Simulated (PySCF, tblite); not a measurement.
**C₉H₁₅B: geometry, infrared bands and NMR shifts**

Aim: predict the infrared bands and NMR shifts of C₉H₁₅B (`C=C1C[C@H]1BCC1CCC1`).

The runs use tblite 0.8.0 and PySCF 2.14.0, with density-fitted response routines of our own; the level of theory stands in each step. All values are computed, except where a source is named. Atoms count from 0, in the outputs and in this text.

### 1 The starting structure

25 atoms, charge 0, multiplicity 1; geometry from: force field or distance geometry start.

Bonds of the start (Å): C0–C1 1.34, C1–C2 1.49, C2–C3 1.53, C3–B4 1.58, B4–C5 1.59, C5–C6 1.49, C6–C7 1.52, C7–C8 1.53, C8–C9 1.53, C3–C1 1.50, C9–C6 1.52, C0–H10 1.08, C0–H11 1.07, C2–H12 1.10, C2–H13 1.11, C3–H14 1.10, B4–H15 1.20, C5–H16 1.12, C5–H17 1.10, C6–H18 1.10, C7–H19 1.12, C7–H20 1.09, C8–H21 1.09, C8–H22 1.11, C9–H23 1.13, C9–H24 1.10.

### 2 Optimising the geometry with GFN2-xTB

What the job is given:

```
{"job": {"kind": "relax", "xc": "GFN2-xTB", "basis": "xTB"}, "charge": 0, "multiplicity": 1}
C      3.917800     1.400200    -0.040200
C      3.363100     0.187000     0.030200
C      3.252800    -1.216100     0.504300
C      2.234900    -0.649600    -0.483600
B      0.836100    -0.146100     0.064400
C     -0.527700    -0.919200    -0.221400
C     -1.624300    -0.086300     0.336400
C     -3.027100    -0.662700     0.179100
C     -3.461100     0.800100     0.224500
C     -2.161400     1.034100    -0.541900
H      4.796600     1.558900     0.563600
H      3.483900     2.160700    -0.655800
H      3.973500    -1.911700     0.055700
H      2.884000    -1.409400     1.535600
H      2.294600    -0.947600    -1.536500
H      0.762400     0.996600     0.427400
H     -0.458500    -1.846000     0.402000
H     -0.659200    -1.215800    -1.271500
H     -1.479600     0.287500     1.358600
H     -3.221700    -1.066500    -0.847200
H     -3.399800    -1.282400     0.996400
H     -4.369700     1.056100    -0.323800
H     -3.355300     1.161400     1.263900
H     -2.375000     0.719800    -1.606200
H     -1.690300     2.021100    -0.404900
```

Run with:

```console
> OMP_NUM_THREADS=1 python probes_run.py task.json out
```

One launch serves the whole session: the jobs run in the order shown.

The program printed:

```text
step      E/eV     max force
  0    -762.41198    2.378
  1    -762.73599    1.543
  2    -762.95171    2.194
  3    -763.05363    1.284
  4    -763.11637    0.616
  5    -763.16604    0.531
  6    -763.20119    0.507
  7    -763.23573    0.358
  8    -763.25511    0.356
  9    -763.27511    0.314
 10    -763.29769    0.441
 11    -763.32707    0.480
 12    -763.35749    0.377
 13    -763.38065    0.346
 14    -763.39514    0.234
 15    -763.40659    0.248
 16    -763.41680    0.243
 17    -763.42603    0.216
 18    -763.43514    0.250
 19    -763.44512    0.241
 20    -763.45599    0.299
 21    -763.46655    0.242
 22    -763.47655    0.208
 23    -763.48678    0.220
 24    -763.49737    0.251
 25    -763.50819    0.274
 26    -763.51862    0.178
 27    -763.52790    0.206
 28    -763.53615    0.209
 29    -763.54366    0.208
 30    -763.55058    0.163
 31    -763.55702    0.192
 32    -763.56248    0.154
 33    -763.56631    0.239
 34    -763.57079    0.151
 35    -763.57574    0.142
 36    -763.58019    0.127
 37    -763.58378    0.109
 38    -763.58732    0.120
 39    -763.59111    0.131
 40    -763.59519    0.144
 41    -763.59911    0.130
 42    -763.60280    0.132
 43    -763.60649    0.126
 44    -763.61060    0.167
 45    -763.61526    0.186
 46    -763.61998    0.204
 47    -763.62394    0.151
 48    -763.62706    0.123
 49    -763.62981    0.124
 50    -763.63290    0.144
 51    -763.63702    0.145
 52    -763.64107    0.147
 53    -763.64460    0.150
 54    -763.64730    0.128
 55    -763.64963    0.110
 56    -763.65211    0.116
 57    -763.65482    0.127
 58    -763.65754    0.121
 59    -763.65996    0.123
 60    -763.66198    0.102
 61    -763.66363    0.096
 62    -763.66480    0.085
 63    -763.66585    0.061
 64    -763.66649    0.052
 65    -763.66694    0.046
 66    -763.66742    0.056
 67    -763.66805    0.056
 68    -763.66852    0.037
 69    -763.66879    0.028
 70    -763.66897    0.026
 71    -763.66919    0.032
 72    -763.66943    0.028
 73    -763.66964    0.026
 74    -763.66980    0.031
 75    -763.67000    0.033
 76    -763.67031    0.042
 77    -763.67070    0.045
 78    -763.67107    0.045
 79    -763.67138    0.044
 80    -763.67169    0.039
 81    -763.67205    0.037
 82    -763.67241    0.032
 83    -763.67274    0.038
 84    -763.67306    0.049
 85    -763.67349    0.053
 86    -763.67401    0.042
 87    -763.67451    0.041
 88    -763.67493    0.044
 89    -763.67538    0.054
 90    -763.67608    0.074
 91    -763.67714    0.082
 92    -763.67836    0.064
 93    -763.67932    0.059
 94    -763.68006    0.064
 95    -763.68091    0.070
 96    -763.68208    0.075
 97    -763.68358    0.084
 98    -763.68502    0.105
 99    -763.68630    0.088
100    -763.68746    0.098
101    -763.68891    0.084
102    -763.69005    0.061
103    -763.69126    0.067
104    -763.69223    0.086
105    -763.69325    0.118
106    -763.69430    0.174
107    -763.69537    0.073
108    -763.69559    0.134
109    -763.69709    0.079
110    -763.69756    0.062
111    -763.69843    0.048
112    -763.69901    0.043
113    -763.69964    0.038
114    -763.70012    0.041
115    -763.70050    0.037
116    -763.70088    0.039
117    -763.70136    0.040
118    -763.70172    0.038
119    -763.70208    0.045
120    -763.70236    0.030
121    -763.70256    0.028
122    -763.70271    0.024
123    -763.70284    0.019
124    -763.70297    0.023
125    -763.70313    0.035
126    -763.70338    0.036
127    -763.70371    0.039
128    -763.70405    0.045
129    -763.70437    0.048
130    -763.70473    0.043
131    -763.70520    0.044
132    -763.70577    0.042
133    -763.70632    0.041
134    -763.70677    0.044
135    -763.70721    0.042
136    -763.70763    0.059
137    -763.70813    0.049
138    -763.70864    0.061
139    -763.70916    0.056
140    -763.70950    0.041
141    -763.70996    0.042
142    -763.71026    0.039
143    -763.71044    0.029
144    -763.71062    0.026
145    -763.71078    0.023
146    -763.71098    0.021
147    -763.71108    0.018
148    -763.71119    0.020
149    -763.71126    0.016
150    -763.71135    0.017
151    -763.71142    0.018
152    -763.71148    0.014
153    -763.71153    0.013
154    -763.71157    0.013
155    -763.71162    0.012
156    -763.71165    0.011
157    -763.71168    0.010
158    -763.71171    0.012
159    -763.71173    0.010
160    -763.71175    0.009
```

Hardware: 1 thread of Arm Neoverse V1, shared host.

The steps of the relaxation: (not every step is listed)

```csv
step,energy from step 0 (eV),largest force (eV/Å)
0,0.0000,2.3778
1,-0.3240,1.5432
2,-0.5397,2.1943
3,-0.6417,1.2841
4,-0.7044,0.6158
5,-0.7541,0.5315
6,-0.7892,0.5067
7,-0.8238,0.3577
8,-0.8431,0.3560
22,-1.0646,0.2084
36,-1.1682,0.1267
50,-1.2209,0.1436
64,-1.2545,0.0524
78,-1.2591,0.0455
92,-1.2664,0.0643
106,-1.2823,0.1740
120,-1.2904,0.0300
134,-1.2948,0.0437
148,-1.2992,0.0198
155,-1.2996,0.0116
156,-1.2997,0.0115
157,-1.2997,0.0099
158,-1.2997,0.0116
159,-1.2998,0.0105
160,-1.2998,0.0092
```

Close pairs (by a distance rule), those that changed most:

```csv
bond,before (Å),after (Å),change (Å)
C3–B4,1.584,1.543,-0.042
C9–H23,1.130,1.088,-0.042
C5–C6,1.486,1.524,+0.038
C1–C2,1.485,1.448,-0.037
C2–H13,1.112,1.081,-0.031
C7–H19,1.120,1.089,-0.031
C0–C1,1.336,1.306,-0.030
B4–H15,1.201,1.173,-0.028
```

The final coordinates are the input of the step that follows.

### 3 Infrared spectrum with GFN2-xTB

What the job is given:

```
{"job": {"kind": "ir", "xc": "GFN2-xTB", "basis": "xTB"}, "charge": 0, "multiplicity": 1}
C      3.543182     1.354590    -0.801786
C      3.199116     0.211450    -0.271740
C      3.498736    -0.922290     0.577970
C      2.150042    -0.835184    -0.162932
B      0.852376    -0.494325     0.598160
C     -0.539000    -0.978426     0.030537
C     -1.762975    -0.237711     0.556165
C     -3.115847    -0.573776    -0.103428
C     -3.360248     0.922287    -0.349634
C     -1.921297     1.223630     0.095529
H      4.503380     1.802029    -0.599966
H      2.886896     1.895479    -1.463853
H      4.210885    -1.660946     0.236833
H      3.488432    -0.788088     1.650297
H      2.082065    -1.476327    -1.038295
H      0.915420     0.117022     1.597101
H     -0.646551    -2.038707     0.290433
H     -0.552209    -0.948908    -1.063071
H     -1.806833    -0.326907     1.643057
H     -3.005795    -1.145494    -1.023529
H     -3.843884    -1.073801     0.532883
H     -3.603468     1.197191    -1.374269
H     -4.111783     1.347474     0.312371
H     -1.258357     1.474536    -0.730318
H     -1.813216     1.979346     0.870618
```

The program printed:

```text
mode    cm-1     km/mol
  1      13.3      0.04
  2      29.1      0.11
  3      50.3      0.04
  4      92.3      0.65
  5     107.1      0.13
  6     175.2      0.24
  7     255.4      1.11
  8     270.7      0.31
  9     333.1      1.60
 10     385.5      0.22
 11     393.7      1.67
 12     427.8      0.81
 13     566.1      5.70
 14     653.1      2.64
 15     692.4      4.40
 16     775.2      4.75
 17     797.2     10.17
 18     812.8     23.16
 19     827.6     76.22
 20     854.3     10.46
 21     871.4     30.05
 22     906.7      1.31
 23     939.4     24.83
 24     961.0      6.07
 25     975.7      8.49
 26     995.9      0.76
 27    1025.9      9.82
 28    1037.5      2.47
 29    1040.9      1.49
 30    1043.8      1.21
 31    1044.4      5.91
 32    1067.6     17.42
 33    1086.3    130.89
 34    1096.3     24.37
 35    1109.0     22.35
 36    1153.7      1.16
 37    1163.4     29.15
 38    1178.0      9.23
 39    1189.5      2.73
 40    1211.8     19.02
 41    1241.1      0.06
 42    1248.4      0.13
 43    1254.3      1.98
 44    1264.5      1.34
 45    1282.3      5.39
 46    1304.4    133.56
 47    1348.4     45.11
 48    1413.2      2.50
 49    1438.3      6.33
 50    1458.0      7.72
 51    1476.7      0.30
 52    1480.0      0.57
 53    1498.3      0.18
 54    1888.8     69.17
 55    2620.7    119.36
 56    2916.4     33.66
 57    2956.3     13.22
 58    2963.5     45.90
 59    2989.3     11.16
 60    2998.6      7.94
 61    3000.9     42.14
 62    3007.2     39.38
 63    3011.9    106.27
 64    3015.8     64.93
 65    3019.2    108.88
 66    3064.6     32.50
 67    3073.5     28.37
 68    3081.6     25.67
 69    3099.3     37.12
```

The strongest bands and the atoms that carry them (share of the mass-weighted mode):

```csv
cm⁻¹,km/mol,atoms
828,76.2,"H15 16 %, B4 15 %, C5 12 %"
1086,130.9,"C1 33 %, H10 16 %, H11 12 %"
1304,133.6,"C3 26 %, H14 18 %, B4 15 %"
1889,69.2,"C1 65 %, C0 27 %"
2621,119.4,H15 92 %
3012,106.3,"H21 36 %, H24 24 %, H19 23 %"
3016,64.9,"H23 62 %, H24 18 %"
3019,108.9,"H22 62 %, H24 19 %"
```

### 4 Shielding tensors: PBE0/pcSseg-1

The job, as its differences from that of step 3:

```diff
@@ -1,2 +1,2 @@
-{"job": {"kind": "ir", "xc": "GFN2-xTB", "basis": "xTB"}, "charge": 0, "multiplicity": 1}
+{"job": {"kind": "nmr", "xc": "PBE0", "basis": "pcSseg-1"}, "charge": 0, "multiplicity": 1}
 C      3.543182     1.354590    -0.801786
```

Method: GIAO PBE0/pcSseg-1 NMR shielding, non-relativistic, gas phase.

The program printed:

```text
coarse grid: 20160 points
cycle   1  E = -376.0935946309  dE =  1.338e+00  |g| = 4.906e-01  |ddm| = 4.476e+00
cycle   2  E = -376.0893698738  dE =  4.225e-03  |g| = 5.271e-01  |ddm| = 9.956e-01
cycle   3  E = -376.1625842802  dE = -7.321e-02  |g| = 5.467e-02  |ddm| = 5.519e-01
cycle   4  E = -376.1631476146  dE = -5.633e-04  |g| = 2.436e-02  |ddm| = 7.511e-02
cycle   5  E = -376.1632886710  dE = -1.411e-04  |g| = 6.219e-03  |ddm| = 2.713e-02
cycle   6  E = -376.1632964991  dE = -7.828e-06  |g| = 2.530e-03  |ddm| = 7.152e-03
final grid: 192664 points
cycle   7  E = -376.2238307458  dE = -6.106e-05  |g| = 1.182e-02  |ddm| = 4.254e-02
cycle   8  E = -376.2238018856  dE =  2.886e-05  |g| = 1.602e-02  |ddm| = 2.554e-02
cycle   9  E = -376.2238669722  dE = -6.509e-05  |g| = 2.334e-03  |ddm| = 1.480e-02
cycle  10  E = -376.2238682999  dE = -1.328e-06  |g| = 3.276e-04  |ddm| = 1.917e-03
cycle  11  E = -376.2238683235  dE = -2.355e-08  |g| = 1.237e-04  |ddm| = 4.101e-04
cycle  12  E = -376.2238683272  dE = -3.746e-09  |g| = 2.859e-05  |ddm| = 1.453e-04
cycle  13  E = -376.2238683274  dE = -1.897e-10  |g| = 5.121e-06  |ddm| = 2.886e-05
converged SCF energy = -376.2238683274

GIAO shielding tensors (ppm)
atom      isotropic    diamagn.    paramagn.     s11        s22        s33       span
  0 C       78.503     254.979    -176.476    -20.003     89.074    166.439    186.441
  1 C       42.778     263.266    -220.488    -44.288     -5.365    177.988    222.276
  2 C      169.968     260.375     -90.407    147.140    166.431    196.334     49.194
  3 C      161.099     245.279     -84.179    113.861    159.225    210.212     96.350
  4 B       14.522     190.512    -175.990    -62.634     -5.671    111.870    174.504
  5 C      140.236     251.925    -111.690    113.308    137.256    170.143     56.836
  6 C      152.155     245.335     -93.180    138.757    154.542    163.167     24.410
  7 C      155.870     252.591     -96.721    138.411    147.818    181.379     42.969
  8 C      170.686     254.627     -83.942    160.769    167.506    183.783     23.014
  9 C      156.906     247.095     -90.189    139.753    149.260    181.706     41.953
 10 H       25.933      25.105       0.828     23.821     23.989     29.989      6.168
 11 H       26.063      34.939      -8.876     23.737     24.254     30.198      6.461
 12 H       30.000      30.514      -0.514     24.973     26.535     38.492     13.519
 13 H       30.120      32.306      -2.186     24.940     27.463     37.958     13.018
 14 H       29.942      32.210      -2.267     24.496     29.145     36.185     11.689
 15 H       24.987      33.399      -8.413     17.639     26.882     30.440     12.802
 16 H       30.166      32.319      -2.153     25.274     30.085     35.139      9.865
 17 H       29.872      34.881      -5.009     26.356     30.091     33.169      6.813
 18 H       28.916      33.055      -4.138     25.774     28.488     32.487      6.713
 19 H       30.055      31.592      -1.537     27.148     29.089     33.928      6.780
 20 H       29.411      30.254      -0.843     26.223     26.908     35.101      8.877
 21 H       29.863      29.891      -0.027     26.179     27.016     36.395     10.216
 22 H       29.751      29.728       0.023     26.630     27.068     35.555      8.925
 23 H       30.395      33.306      -2.911     27.006     30.188     33.991      6.985
 24 H       29.376      31.990      -2.614     25.930     27.613     34.585      8.654
```

Wall time 56 s (1 thread of Arm Neoverse V1, shared host); peak memory 1.1 GiB.

Shifts follow as δ = σ(reference) − σ, with reference shieldings (ppm) from runs at the same level and on the same kind of geometry: ¹H TMS 31.72, ¹³C TMS 186.9, ¹¹B BF3·OEt2 100.1. The references are single molecules in the gas phase.

```csv
atoms,environment,σ (ppm),δ (ppm),δ scaled to CDCl3
C1,fully substituted alkene carbon,42.8,144.1,138.8
C0,terminal =CH2 carbon,78.5,108.4,103.9
C5,sp3 CH2 bonded to B,140.2,46.7,43.7
C6,sp3 CH in a ring,152.2,34.8,32.0
C7,sp3 CH2 in a ring,155.9,31.1,28.4
C9,sp3 CH2 in a ring,156.9,30.0,27.4
C3,three-membered-ring carbon,161.1,25.8,23.3
C2,three-membered-ring carbon,170.0,17.0,14.6
C8,sp3 CH2 in a ring,170.7,16.2,13.9
H15,hydrogen on a boron bonded to 2 C,24.99,6.73,–
H10,hydrogen on a terminal =CH2 carbon,25.93,5.78,5.56
H11,hydrogen on a terminal =CH2 carbon,26.06,5.65,5.44
H18,hydrogen on an sp3 CH in a ring,28.92,2.80,2.75
H24,hydrogen on an sp3 CH2 in a ring,29.38,2.34,2.31
H20,hydrogen on an sp3 CH2 in a ring,29.41,2.31,2.28
H22,hydrogen on an sp3 CH2 in a ring,29.75,1.97,1.96
H21,hydrogen on an sp3 CH2 in a ring,29.86,1.85,1.85
H17,hydrogen on an sp3 CH2 bonded to B,29.87,1.84,1.84
H14,hydrogen on a three-membered-ring carbon,29.94,1.77,1.78
H12,hydrogen on a three-membered-ring carbon,30.00,1.72,1.72
H19,hydrogen on an sp3 CH2 in a ring,30.05,1.66,1.67
H13,hydrogen on a three-membered-ring carbon,30.12,1.60,1.61
H16,hydrogen on an sp3 CH2 bonded to B,30.17,1.55,1.57
H23,hydrogen on an sp3 CH2 in a ring,30.39,1.32,1.35
B4,"boron bonded to 2 C, H",14.5,85.5,–
```

The scaled column applies a straight-line fit of computed shieldings to shifts measured in CDCl3 (root-mean-square error 0.16 ppm for H, 1.9 ppm for C).

The run also stored atomic charges by several schemes (e):

```csv
atoms,Mulliken,IAO,Hirshfeld,ESP fit
C0,-0.11,-0.34,-0.11,-0.62
C1,-0.23,0.04,0.01,0.24
C2,-0.13,-0.28,-0.08,-0.37
C3,-0.44,-0.28,-0.11,-0.29
B4,0.46,0.18,0.17,0.58
C5,-0.38,-0.40,-0.14,-0.95
C6,-0.36,-0.09,-0.02,0.60
C7,-0.13,-0.27,-0.08,-0.32
C8,-0.23,-0.27,-0.07,0.05
C9,-0.15,-0.27,-0.07,-0.35
```

Mayer bond orders: C0–C1 2.06, C1–C2 0.96, C2–C3 0.94, C3–B4 0.96, B4–C5 0.99, C5–C6 1.01, C6–C7 1.00, C7–C8 1.05, C8–C9 1.05, C3–C1 0.87, C9–C6 1.01.

Ring of atoms C1, C2, C3: NICS(0) -31.0, NICS(1) -7.1, NICS(1)zz -19.8 ppm (means of both faces).

In rings of three or four atoms NICS is ruled by the nearby σ bonds, so it says little on aromaticity.

Ring of atoms C6, C7, C8, C9: NICS(0) 1.1, NICS(1) 0.1, NICS(1)zz 4.7 ppm (means of both faces).

### 5 Summary of results

```
                                   quantity                                                                                            value
  strongest single infrared mode (GFN2-xTB)                                                                            1304 cm⁻¹, 134 km/mol
               zero-point energy (GFN2-xTB)                                                                                   134.4 kcal/mol
     ¹³C shifts against TMS (PBE0/pcSseg-1)                                       144.1, 108.4, 46.7, 34.8, 31.1, 30.0, 25.8, 17.0, 16.2 ppm
      ¹H shifts against TMS (PBE0/pcSseg-1)  6.73, 5.78, 5.65, 2.80, 2.34, 2.31, 1.97, 1.85, 1.84, 1.77, 1.72, 1.66, 1.60, 1.55 ppm and more
¹¹B shifts against BF3·OEt2 (PBE0/pcSseg-1)                                                                                         85.5 ppm
```

What this shows: Over 160 steps the energy fell by 1.300 eV; of the close pairs, C3–B4 changed most, 1.584 to 1.543 Å. No mode is imaginary among the 69: a minimum at this level. The strongest single mode, at 1304 cm⁻¹, has its largest shares on C3, H14 and B4 (the list is cut at 3 atoms). Unscaled tight-binding wavenumbers are off by several per cent, some by more. Its intensities can rank the bands wrongly. C1 (fully substituted alkene carbon) lies farthest downfield among carbon, at 144.1 ppm; as expected for a trigonal carbon in a double bond. At PBE0/pcSseg-1: The largest span, 222 ppm, is at C1, where the paramagnetic term is -220 ppm.
